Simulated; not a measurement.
# Si2Rh: one candidate structure

Where does Si2Rh go from the start given, ThSi2 type (I4_1/amd, No. 141)?

Computed with an electronic-structure code (DFT PBE, scalar-relativistic, plane waves, PAW, unless a step's input says otherwise).

1 further run of the same task is left out (it didn't finish).

**1. The structure to begin with**

It takes space group I4_1/amd (No. 141, tetragonal). Conventional cell: a = 3.674 Å, b = 3.674 Å, c = 12.776 Å, α = 90.00°, β = 90.00°, γ = 90.00°. Si (site symmetry 2mm) is surrounded by 3 Si at 2.12 to 2.13 Å and 6 Rh at 2.81 Å. Rh (site symmetry -4m2) has 12 Si at 2.81 Å as nearest neighbours.

Coordinates:

```cif
data_structure
_symmetry_space_group_name_H-M 'I4_1/amd:1'
_symmetry_Int_Tables_number 141
_cell_length_a 3.6745
_cell_length_b 3.6745
_cell_length_c 12.7760
_cell_angle_alpha 90.000
_cell_angle_beta 90.000
_cell_angle_gamma 90.000
_cell_volume 172.50
loop_
_atom_site_label
_atom_site_type_symbol
_atom_site_symmetry_multiplicity
_atom_site_Wyckoff_symbol
_atom_site_fract_x
_atom_site_fract_y
_atom_site_fract_z
_atom_site_occupancy
Si1 Si 8 e 0.00000 0.00000 0.41650 1
Rh1 Rh 4 a 0.00000 0.00000 0.00000 1
```

**2. A first look at the start**

File input.yaml:

```yaml
crystal:
  lattice:
    - [-1.8372336067, 1.8372336067, 6.3880158318]
    - [1.8372336067, -1.8372336067, 6.3880158318]
    - [1.8372336067, 1.8372336067, -6.3880158318]
  atoms:
    - { symbol: Si, position: [0.4165, 0.4165, 0.0] }
    - { symbol: Si, position: [0.1665, 0.6665, 0.5] }
    - { symbol: Si, position: [0.3335, 0.8335, 0.5] }
    - { symbol: Si, position: [0.5835, 0.5835, 0.0] }
    - { symbol: Rh, position: [0.0, 0.0, 0.0] }
    - { symbol: Rh, position: [0.75, 0.25, 0.5] }
basis:
  ecutwfc: 420
kpoints:
  mp_grid: { grid: [8, 8, 8] }
hamiltonian:
  xc: pbe
scf:
  occupations: { method: gaussian, width: 0.1 }
  lower_state_search: "off"
output:
  forces: true
  stress: true
  eigenvalues: true
```

Command:

```
dft run input.yaml --threads 1 --pin off --max-ram 2560MiB --backend cpu --events-out ev --progress --plain --runs-dir out
```

The program printed, cut to the lines that bear on the results:

```text
Warning: RAYON_NUM_THREADS=1 ignored (pool sized by the plan → 1); use --threads N
[...]
Pseudopotentials: kind: paw
Pseudopotential: Si, paw, valence charge 4, recommended cutoff 420 eV (normal), Si.paw
Pseudopotential: Rh, paw, valence charge 17, recommended cutoff 420 eV (normal), Rh.paw
Functional definition: PBE
[...]
Crystal: 6 atoms, lattice volume = 86.249 Å³
Basis set: ecut = 420 eV, 1697 PW (Γ), FFT grids on a1+a3, a2+a3, a3, exchange–correlation on 50×50×96 points (8 copies of the dense FFT grid, shifted against one another)
Bands: 31, of which v1, the nominal top of the filled ones, is band 25 counted from 1 (24 counted from 0)
Symmetry: 16 space group operations
Space group: I41/amd (ITA 141), of the structure as read, at distance tolerance 4.4e-5 Å
k-points: 59 of 512
[...]
SCF iter   1: F=—  HF=-15345.627031 eV  |F-HF|=—  |Δ(HF+E_count)|=         —  Δρ=1.66e-2  dr2=5.37e-2  ethr=1.77e-3  ⟨swp⟩=5.7  Hψ=8041  notcnv=0
[...]
SCF iter   7: F=-15345.617419 eV  HF=-15345.617419 eV  |F-HF|=2.31e-10  |Δ(HF+E_count)|=   3.11e-8  Δρ=3.64e-6  dr2=5.81e-9  ethr=2.00e-10  ⟨swp⟩=7.7  Hψ=7360  notcnv=0
[...]
SCF converged after 7 iterations
Free energy (F): -15345.617419 eV
[...]
E sigma→0 (E₀):  -15345.607025 eV
Entropy (-TS):   -0.020787 eV (-3.465 meV/atom)
Fermi energy:    14.027687 eV
[...]
--- Forces (eV/Å), atoms counted from 1 ---
  atom   1  Si    -0.00000000     0.00000000     0.14594216
  atom   2  Si    -0.00000000     0.00000000     0.14594216
  atom   3  Si     0.00000000     0.00000000    -0.14594216
  atom   4  Si    -0.00000000     0.00000000    -0.14594216
  atom   5  Rh     0.00000000    -0.00000000     0.00000000
  atom   6  Rh     0.00000000    -0.00000000     0.00000000
[...]
--- Stress (GPa, compression-positive) ---
       11.668707      -0.000000       0.000000
       -0.000000      11.668707       0.000000
        0.000000       0.000000      28.715825
  P = ⅓ Tr σ = 17.3511 GPa (173.511 kbar)
--- Band table (eV; the first three rows and the last of 59) ---
[...]
```

Wall time 9 s (1 thread of Arm Neoverse V1, shared host); peak memory 0.4 GiB.

The probe gives pressure 17.4 GPa, largest force 0.15 eV/Å, gap on this mesh none (metal). Stress or forces are large, so a loose relaxation on a coarse mesh comes first.

**3. Coarse relaxation**

Changes to input.yaml since step 2:

```diff
@@ -15,3 +15,3 @@
 kpoints:
-  mp_grid: { grid: [8, 8, 8] }
+  mp_grid: { grid: [6, 6, 6] }
 hamiltonian:
@@ -25 +25,6 @@
   eigenvalues: true
+relax:
+  adjacent_minimum: "off"
+  f_tol: 0.04
+  max_steps: 70
+  cell: { stress_tol: 0.4 }
```

Command:

```
dft run input.yaml --threads 1 --pin off --max-ram 2560MiB --backend cpu --events-out ev --progress --plain --runs-dir out
```

The program printed:

```text
Warning: RAYON_NUM_THREADS=1 ignored (pool sized by the plan → 1); use --threads N
basis.fft_grid_basis auto: the FFT boxes are laid along the combinations [[1, 0, 1], [0, 1, 1], [0, 0, 1]] of the cell's own vectors, 3.674, 3.674 and 6.896 Å long. The dense box has 25×25×48 points. Along the cell's own vectors, as sized, it would have 48×48×48, 3.69 times as many. Of the 16 symmetry operations that the crystal satisfies within crystal.symmetry.tolerance (time reversal apart; of a slab, those that keep its plane) the dense box along the cell's own vectors carries 16, and the one as laid loses 14 of those. basis.fft_grid_basis: typed keeps the cell's own vectors: state it where this run's energies or levels are differenced outside the engine with another run's, or held beside a run that keeps those vectors.
Engine: dft, aarch64-unknown-linux-gnu
[... 4 set-up lines as earlier in the session ...]
  parameter kappa = 0.804
  parameter beta = 0.06672455060314922
  exchange = pbe_x(kappa = kappa, mu = beta*pi^2/3)
  correlation = pbe_c(beta = beta)
Crystal: 6 atoms, lattice volume = 86.249 Å³
Basis set: ecut = 420 eV, 1697 PW (Γ), FFT grids on a1+a3, a2+a3, a3, exchange–correlation on 50×50×96 points (8 copies of the dense FFT grid, shifted against one another)
Bands: 31, of which v1, the nominal top of the filled ones, is band 25 counted from 1 (24 counted from 0)
[... 2 set-up lines as earlier in the session ...]
k-points: 30 of 216
Non-local potential: Si, projectors of the file, l = 0: 2, l = 1: 2, l = 2: 2
Non-local potential: Rh, projectors of the file, l = 0: 3, l = 1: 2, l = 2: 2, l = 3: 1
PAW form: soft (Blöchl's): semilocal exchange-correlation on the pseudo side does not see the compensation charge
PAW one-centre angular grid: Si, 110 points (default); XC on 64 Gauss nodes
PAW one-centre angular grid: Rh, 590 points (default); XC on 64 Gauss nodes
Initial density: superposition of atomic densities (neutral atoms: chi_scale 0, normalization atom), corrected by the library's trained network
Initial wavefunctions: pseudopotential atomic-orbital guess
Functional: x = pbe(κ = 0.804, μ = 0.2195149727645171), c = pbe(β = 0.06672455060314922)
SCF iter   1: F=—  HF=-15345.625868 eV  |F-HF|=—  |Δ(HF+E_count)|=         —  Δρ=1.72e-2  dr2=6.15e-2  ethr=1.77e-3  ⟨swp⟩=5.7  Hψ=4075  notcnv=0
preconditioner: auto → Kerker (q_TF=auto, 2.491 Å⁻¹)  [metal: Δε(μ)=0.028 eV  Ē_g=6.490 eV  σ=0.100 eV  W_gap=0.16  n_scr=24 (ndim 8)  ℏωp=23.3 eV  f_vac=0.000  D(μ)=3.56/eV (n_scr^D=32)]
SCF iter   2: F=—  HF=-15345.618751 eV  |F-HF|=—  |Δ(HF+E_count)|=   7.12e-3  Δρ=8.46e-3  dr2=1.48e-2  ethr=1.23e-4  ⟨swp⟩=1.0  Hψ=1170  notcnv=0
SCF iter   3: F=—  HF=-15345.615572 eV  |F-HF|=—  |Δ(HF+E_count)|=   3.18e-3  Δρ=1.36e-3  dr2=1.05e-3  ethr=2.95e-5  ⟨swp⟩=1.0  Hψ=895  notcnv=0
SCF iter   4: F=—  HF=-15345.615287 eV  |F-HF|=—  |Δ(HF+E_count)|=   2.84e-4  Δρ=3.12e-4  dr2=7.09e-5  ethr=2.10e-6  ⟨swp⟩=2.9  Hψ=1476  notcnv=0
SCF iter   5: F=—  HF=-15345.615239 eV  |F-HF|=—  |Δ(HF+E_count)|=   4.82e-5  Δρ=6.09e-5  dr2=3.72e-6  ethr=1.42e-7  ⟨swp⟩=2.4  Hψ=1282  notcnv=0
SCF iter   6: F=—  HF=-15345.615239 eV  |F-HF|=—  |Δ(HF+E_count)|=   6.69e-8  Δρ=1.81e-5  dr2=1.80e-7  ethr=7.43e-9  ⟨swp⟩=2.4  Hψ=1373  notcnv=0
SCF iter   7: F=-15345.615239 eV  HF=-15345.615239 eV  |F-HF|=5.09e-11  |Δ(HF+E_count)|=   3.19e-8  Δρ=3.73e-6  dr2=7.40e-9  ethr=2.00e-10  ⟨swp⟩=8.0  Hψ=3702  notcnv=0
SCF 1 converged in 7 iterations: F = -15345.615239 eV  dr2 = 7.40e-9
relax step   1: F+E_penalty+E_count = -15345.61523912 eV  Δ(F+E_penalty+E_count) = +0.000e0 eV  max|allowed force component| = 1.524e-1 eV/Å  Δτ_max = 0.0000 Å  P = +17.353 GPa  Ω = 86.249 Å³  (7 SCF iters, dr2 threshold 1.00e-7 eV, accepted)
[... from here on, the SCF cycles and remarks between the steps are left out ...]
relax step   2: F+E_penalty+E_count = -15346.23363716 eV  Δ(F+E_penalty+E_count) = -6.184e-1 eV  max|allowed force component| = 2.213e-1 eV/Å  Δτ_max = 0.0160 Å  P = +3.366 GPa  Ω = 92.885 Å³  energy of the carried Pulay correction = -2.174e-3 eV  (6 SCF iters, dr2 threshold 6.00e-7 eV, accepted)
relax step   3: F+E_penalty+E_count = -15346.60176842 eV  Δ(F+E_penalty+E_count) = -3.681e-1 eV  max|allowed force component| = 8.420e-2 eV/Å  Δτ_max = 0.0281 Å  P = -0.717 GPa  Ω = 94.344 Å³  energy of the carried Pulay correction = -2.630e-3 eV  (6 SCF iters, dr2 threshold 6.00e-7 eV, accepted)
relax step   4: F+E_penalty+E_count = -15347.08312017 eV  Δ(F+E_penalty+E_count) = -4.814e-1 eV  max|allowed force component| = 1.701e-1 eV/Å  Δτ_max = 0.0317 Å  P = -2.195 GPa  Ω = 93.777 Å³  energy of the carried Pulay correction = -2.454e-3 eV  (6 SCF iters, dr2 threshold 6.00e-7 eV, accepted)
relax step   5: F+E_penalty+E_count = -15347.69102008 eV  Δ(F+E_penalty+E_count) = -6.079e-1 eV  max|allowed force component| = 2.066e-1 eV/Å  Δτ_max = 0.0320 Å  P = -2.623 GPa  Ω = 92.480 Å³  energy of the carried Pulay correction = -2.046e-3 eV  (6 SCF iters, dr2 threshold 6.00e-7 eV, accepted)
relax step   6: F+E_penalty+E_count = -15348.25945725 eV  Δ(F+E_penalty+E_count) = -5.684e-1 eV  max|allowed force component| = 6.975e-1 eV/Å  Δτ_max = 0.0303 Å  P = -2.169 GPa  Ω = 90.699 Å³  energy of the carried Pulay correction = -1.476e-3 eV  (6 SCF iters, dr2 threshold 6.00e-7 eV, accepted)
relax step   7: F+E_penalty+E_count = -15348.72188125 eV  Δ(F+E_penalty+E_count) = -4.624e-1 eV  max|allowed force component| = 9.878e-1 eV/Å  Δτ_max = 0.0206 Å  P = +0.794 GPa  Ω = 87.334 Å³  energy of the carried Pulay correction = -3.667e-4 eV  (6 SCF iters, dr2 threshold 6.00e-7 eV, accepted)
relax step   8: F+E_penalty+E_count = -15348.95712724 eV  Δ(F+E_penalty+E_count) = -2.352e-1 eV  max|allowed force component| = 1.795e-1 eV/Å  Δτ_max = 0.0182 Å  P = -3.229 GPa  Ω = 87.199 Å³  energy of the carried Pulay correction = -3.214e-4 eV  (6 SCF iters, dr2 threshold 6.00e-7 eV, accepted)
relax step   9: F+E_penalty+E_count = -15348.41322735 eV  Δ(F+E_penalty+E_count) = +5.439e-1 eV  max|allowed force component| = 1.060e0 eV/Å  Δτ_max = 0.0374 Å  P = +23.131 GPa  Ω = 76.797 Å³  energy of the carried Pulay correction = +3.402e-3 eV  (6 SCF iters, dr2 threshold 6.00e-7 eV, rejected (line search))
relax step  10: F+E_penalty+E_count = -15348.99728152 eV  Δ(F+E_penalty+E_count) = -4.015e-2 eV  max|allowed force component| = 1.136e-1 eV/Å  Δτ_max = 0.0095 Å  P = -0.534 GPa  Ω = 84.920 Å³  energy of the carried Pulay correction = +4.556e-4 eV  (8 SCF iters, accepted)
relax step  11: F+E_penalty+E_count = -15348.99811974 eV  Δ(F+E_penalty+E_count) = -8.382e-4 eV  max|allowed force component| = 9.869e-3 eV/Å  Δτ_max = 0.0038 Å  P = +0.550 GPa  Ω = 84.709 Å³  energy of the carried Pulay correction = +5.286e-4 eV  (6 SCF iters, dr2 threshold 6.00e-7 eV, accepted)
relax step  12: F+E_penalty+E_count = -15348.99904641 eV  Δ(F+E_penalty+E_count) = -9.267e-4 eV  max|allowed force component| = 4.978e-3 eV/Å  Δτ_max = 0.0003 Å  P = -0.003 GPa  Ω = 84.790 Å³  energy of the carried Pulay correction = +5.004e-4 eV  (6 SCF iters, dr2 threshold 6.00e-7 eV, accepted)
relax step  13: F+E_penalty+E_count = -15349.58326379 eV  Δ(F+E_penalty+E_count) = -5.842e-1 eV  max|allowed force component| = 3.640e-3 eV/Å  Δτ_max = 0.0000 Å  P = +6.787 GPa  Ω = 84.790 Å³  stress off target by 1.92e1 GPa  SCF on the basis re-selected at this cell (its energy is not comparable with the rows above)  (7 SCF iters)
relax step  14: F+E_penalty+E_count = -15349.88783292 eV  Δ(F+E_penalty+E_count) = -3.046e-1 eV  max|allowed force component| = 9.944e-2 eV/Å  Δτ_max = 0.0046 Å  P = +4.792 GPa  Ω = 85.376 Å³  energy of the carried Pulay correction = -1.398e-4 eV  (6 SCF iters, dr2 threshold 6.00e-7 eV, accepted)
relax step  15: F+E_penalty+E_count = -15350.11026221 eV  Δ(F+E_penalty+E_count) = -2.224e-1 eV  max|allowed force component| = 2.332e-1 eV/Å  Δτ_max = 0.0019 Å  P = +2.955 GPa  Ω = 85.920 Å³  energy of the carried Pulay correction = -2.623e-4 eV  (6 SCF iters, dr2 threshold 6.00e-7 eV, accepted)
relax step  16: F+E_penalty+E_count = -15350.34149219 eV  Δ(F+E_penalty+E_count) = -2.312e-1 eV  max|allowed force component| = 2.944e-1 eV/Å  Δτ_max = 0.0090 Å  P = +2.449 GPa  Ω = 85.501 Å³  energy of the carried Pulay correction = -5.588e-5 eV  (6 SCF iters, dr2 threshold 6.00e-7 eV, accepted)
relax step  17: F+E_penalty+E_count = -15350.60290849 eV  Δ(F+E_penalty+E_count) = -2.614e-1 eV  max|allowed force component| = 2.607e-1 eV/Å  Δτ_max = 0.0089 Å  P = +2.412 GPa  Ω = 84.779 Å³  energy of the carried Pulay correction = +2.552e-4 eV  (6 SCF iters, dr2 threshold 6.00e-7 eV, accepted)
relax step  18: F+E_penalty+E_count = -15350.81310449 eV  Δ(F+E_penalty+E_count) = -2.102e-1 eV  max|allowed force component| = 1.407e-1 eV/Å  Δτ_max = 0.0176 Å  P = +2.579 GPa  Ω = 83.596 Å³  energy of the carried Pulay correction = +7.267e-4 eV  (6 SCF iters, dr2 threshold 6.00e-7 eV, accepted)
relax step  19: F+E_penalty+E_count = -15350.90939725 eV  Δ(F+E_penalty+E_count) = -9.629e-2 eV  max|allowed force component| = 9.536e-2 eV/Å  Δτ_max = 0.0045 Å  P = +1.687 GPa  Ω = 83.558 Å³  energy of the carried Pulay correction = +8.043e-4 eV  (6 SCF iters, dr2 threshold 6.00e-7 eV, accepted)
relax step  20: F+E_penalty+E_count = -15350.91184705 eV  Δ(F+E_penalty+E_count) = -2.450e-3 eV  max|allowed force component| = 6.594e-2 eV/Å  Δτ_max = 0.0028 Å  P = -0.881 GPa  Ω = 84.616 Å³  energy of the carried Pulay correction = +4.467e-4 eV  (6 SCF iters, dr2 threshold 6.00e-7 eV, accepted)
relax step  21: F+E_penalty+E_count = -15350.91326693 eV  Δ(F+E_penalty+E_count) = -1.420e-3 eV  max|allowed force component| = 1.133e-3 eV/Å  Δτ_max = 0.0013 Å  P = +0.018 GPa  Ω = 84.242 Å³  energy of the carried Pulay correction = +5.732e-4 eV  (6 SCF iters, dr2 threshold 6.00e-7 eV, accepted)
relax step  22: F+E_penalty+E_count = -15350.99084075 eV  Δ(F+E_penalty+E_count) = -7.757e-2 eV  max|allowed force component| = 5.442e-3 eV/Å  Δτ_max = 0.0000 Å  P = +1.241 GPa  Ω = 84.242 Å³  stress off target by 3.42e0 GPa  SCF on the basis re-selected at this cell (its energy is not comparable with the rows above)  (6 SCF iters)
relax step  23: F+E_penalty+E_count = -15351.00102400 eV  Δ(F+E_penalty+E_count) = -1.018e-2 eV  max|allowed force component| = 1.092e-2 eV/Å  Δτ_max = 0.0001 Å  P = +0.287 GPa  Ω = 84.628 Å³  energy of the carried Pulay correction = -1.248e-4 eV  (6 SCF iters, dr2 threshold 6.00e-7 eV, accepted)
relax step  24: F+E_penalty+E_count = -15351.00119441 eV  Δ(F+E_penalty+E_count) = -1.704e-4 eV  max|allowed force component| = 7.087e-4 eV/Å  Δτ_max = 0.0006 Å  P = +0.022 GPa  Ω = 84.777 Å³  energy of the carried Pulay correction = -1.777e-4 eV  (6 SCF iters, dr2 threshold 5.59e-7 eV, accepted)
relax step  25: F+E_penalty+E_count = -15351.00139161 eV  Δ(F+E_penalty+E_count) = -1.972e-4 eV  max|allowed force component| = 7.406e-4 eV/Å  Δτ_max = 0.0000 Å  P = +0.023 GPa  Ω = 84.777 Å³  stress off target by 2.84e-2 GPa  SCF on the basis re-selected at this cell (its energy is not comparable with the rows above)  (7 SCF iters)
basis re-selected at this cell: Δ(F+E_penalty+E_count) = -1.972e-4 eV, ΔP = +0.001 GPa vs the last step (what re-selecting the basis moved, of the pressure what is left beyond the Pulay correction that the steps carried, after the strain that the cell walked since its last selection, with what the two solves' SCF thresholds leave and, on support functions, any second-order correction that the steps lacked; it is no measure of the basis error at this ecutwfc). The dense FFT grid was sized anew with the basis: this SCF ran on 20×20×75 points, the steps before it on 20×20×72, so part of this shift can come from that change (see relax.cell in the input reference). This SCF's stress stands 2.84e-2 GPa from its target on what of the cell is left free (relax.cell.stress_tol is 4.00e-1 GPa) and its largest allowed force component is 7.41e-4 eV/Å (relax.f_tol is 4.00e-2 eV/Å): within both
SCF converged after 7 iterations
Free energy (F): -15351.001392 eV
Harris-Foulkes:  -15351.001392 eV  (|F-HF|=3.64e-12)
Internal energy: -15350.992557 eV  (E = F + TS)
E sigma→0 (E₀):  -15350.996974 eV
Entropy (-TS):   -0.008834 eV (-1.472 meV/atom)
Fermi energy:    15.064504 eV
--- Per-component energies (eV) ---
  E_band       = -305.245258
  E_kinetic    = 1320.851531
  E_local      = -5778.015043  (includes V_loc(G=0)·N_el)
  E_nonlocal   = 808.763805
  E_hartree    = 2324.236758
  E_xc         = -670.426203
  E_vxc        = -752.222501  (∫ρ·V_xc dr)
  E_paw        = -9224.769269  (= ΣΔE_a)
  E_vpaw       = -553.098339  (= ΣTr[D̂ρ^β])
  E_aug_tail   = 0.001780  (compensation charges beyond the density's cutoff)
  E_ewald      = -4131.635915
  E_smearing   = -0.008834  (= −TS)
  E_closure    = 0.000000  (closes the sum)
  Σ components = -15351.001392   (vs F -15351.001392, Δ=0.00e0)
--- Forces (eV/Å), atoms counted from 1 ---
  atom   1  Si     0.00000000     0.00000000     0.00074064
  atom   2  Si    -0.00000000     0.00000000     0.00074064
  atom   3  Si     0.00000000    -0.00000000    -0.00074064
  atom   4  Si    -0.00000000    -0.00000000    -0.00074064
  atom   5  Rh     0.00000000     0.00000000     0.00000000
  atom   6  Rh     0.00000000     0.00000000     0.00000000
  max |Σ_I F_I| component: 5.20e-18 eV/Å
--- Stress (GPa, compression-positive) ---
        0.019693      -0.000000       0.000000
       -0.000000       0.019693       0.000000
        0.000000       0.000000       0.028428
  P = ⅓ Tr σ = 0.0226 GPa (0.226 kbar)
--- Band table (eV; the first three rows and the last of 30) ---
  k-point 0: bands = ["-64.2451", "-64.2451", "-32.1664", "-32.1664", "-32.0718", "-32.0718", "-32.0718", "-32.0718", "1.5318", "2.5009", "3.3259", "6.0964", "7.0912", "9.6126", "9.6128", "9.6581", "11.9807", "12.0993", "12.0993", "12.1008", "12.1008", "12.2861", "13.4605", "13.4613", "17.5403", "18.6730", "18.6730", "18.9101", "18.9101", "20.3589", "20.5783"]
[... 3 lines left out ...]
--- Relaxed structure (22 steps of the walk, 21 accepted, 3 SCFs on fresh bases) ---
  F+E_penalty+E_count = -15351.00139161 eV   max|allowed force component| = 7.406e-4 eV/Å   (the final SCF, on the basis selected at the relaxed cell)
  cell:  # Å, volume = 84.7768 Å³
    - [-1.4070394191540274, 1.4070394191540272, 10.705435937668229]
    - [1.4070394191540274, -1.4070394191540272, 10.705435937668229]
    - [1.4070394191540274, 1.4070394191540272, -10.705435937668229]
  atoms:
    - { symbol: Si, position: [0.424797647405919, 0.424797647405919, -8.34406245019165e-34] }
    - { symbol: Si, position: [0.1747976474059188, 0.6747976474059187, 0.5] }
    - { symbol: Si, position: [0.32520235259408103, 0.825202352594081, 0.5] }
    - { symbol: Si, position: [0.5752023525940809, 0.5752023525940809, 1.5440527289085625e-34] }
    - { symbol: Rh, position: [1.145639719276493e-19, 1.1456397192764995e-19, 3.982565822416465e-34] }
    - { symbol: Rh, position: [0.75, 0.24999999999999997, 0.5] }
```

It took 2.2 min on 1 thread of Arm Neoverse V1, shared host; peak memory 0.38 GiB.

Relaxation path:

```
step  E - E(step 1) (eV/cell)  largest force component (eV/Å)  pressure (GPa)  volume (Å³)
   1                   0.0000                          0.1524           17.35        86.25
   2                  -0.6184                          0.2213            3.37        92.88
   3                  -0.9865                          0.0842           -0.72        94.34
   4                  -1.4679                          0.1701           -2.20        93.78
   5                  -2.0758                          0.2066           -2.62        92.48
   6                  -2.6442                          0.6975           -2.17        90.70
   7                  -3.1066                          0.9878            0.79        87.33
   8                  -3.3419                          0.1795           -3.23        87.20
   9                  -2.7980                          1.0601           23.13        76.80
  10                  -3.3820                          0.1136           -0.53        84.92
  11                  -3.3829                          0.0099            0.55        84.71
  12                  -3.3838                          0.0050            0.00        84.79
  13                  -3.9680                          0.0036            6.79        84.79
  14                  -4.2726                          0.0994            4.79        85.38
  15                  -4.4950                          0.2332            2.96        85.92
  16                  -4.7263                          0.2944            2.45        85.50
  17                  -4.9877                          0.2607            2.41        84.78
  18                  -5.1979                          0.1407            2.58        83.60
  19                  -5.2942                          0.0954            1.69        83.56
  20                  -5.2966                          0.0659           -0.88        84.62
  21                  -5.2980                          0.0011            0.02        84.24
  22                  -5.3756                          0.0054            1.24        84.24
  23                  -5.3858                          0.0109            0.29        84.63
  24                  -5.3860                          0.0007            0.02        84.78
  25                  -5.3862                          0.0007            0.02        84.78
```

Step 1 is the start. Steps 13, 22, 25 each repeat the geometry before them on a plane-wave basis chosen anew, so the energy can jump there without any move. Step 9 was tried and not accepted.

Lengths and angles in the start's conventional setting:

|  | before | after | change |
| --- | --- | --- | --- |
| a (Å) | 3.674 | 2.814 | -23.4 % |
| b (Å) | 3.674 | 2.814 | -23.4 % |
| c (Å) | 12.776 | 21.411 | +67.6 % |
| volume (Å³/atom) | 14.37 | 14.13 | -1.7 % |
| shortest distance (Å) | 2.121 | 2.555 | +20.4 % |
| space group (0.01 Å) | I4_1/amd | I4_1/amd | same |

Forces and stress were held to the start's 16 operations: a distortion of lower symmetry was not tested.

(Continued in part 2 of 2.)
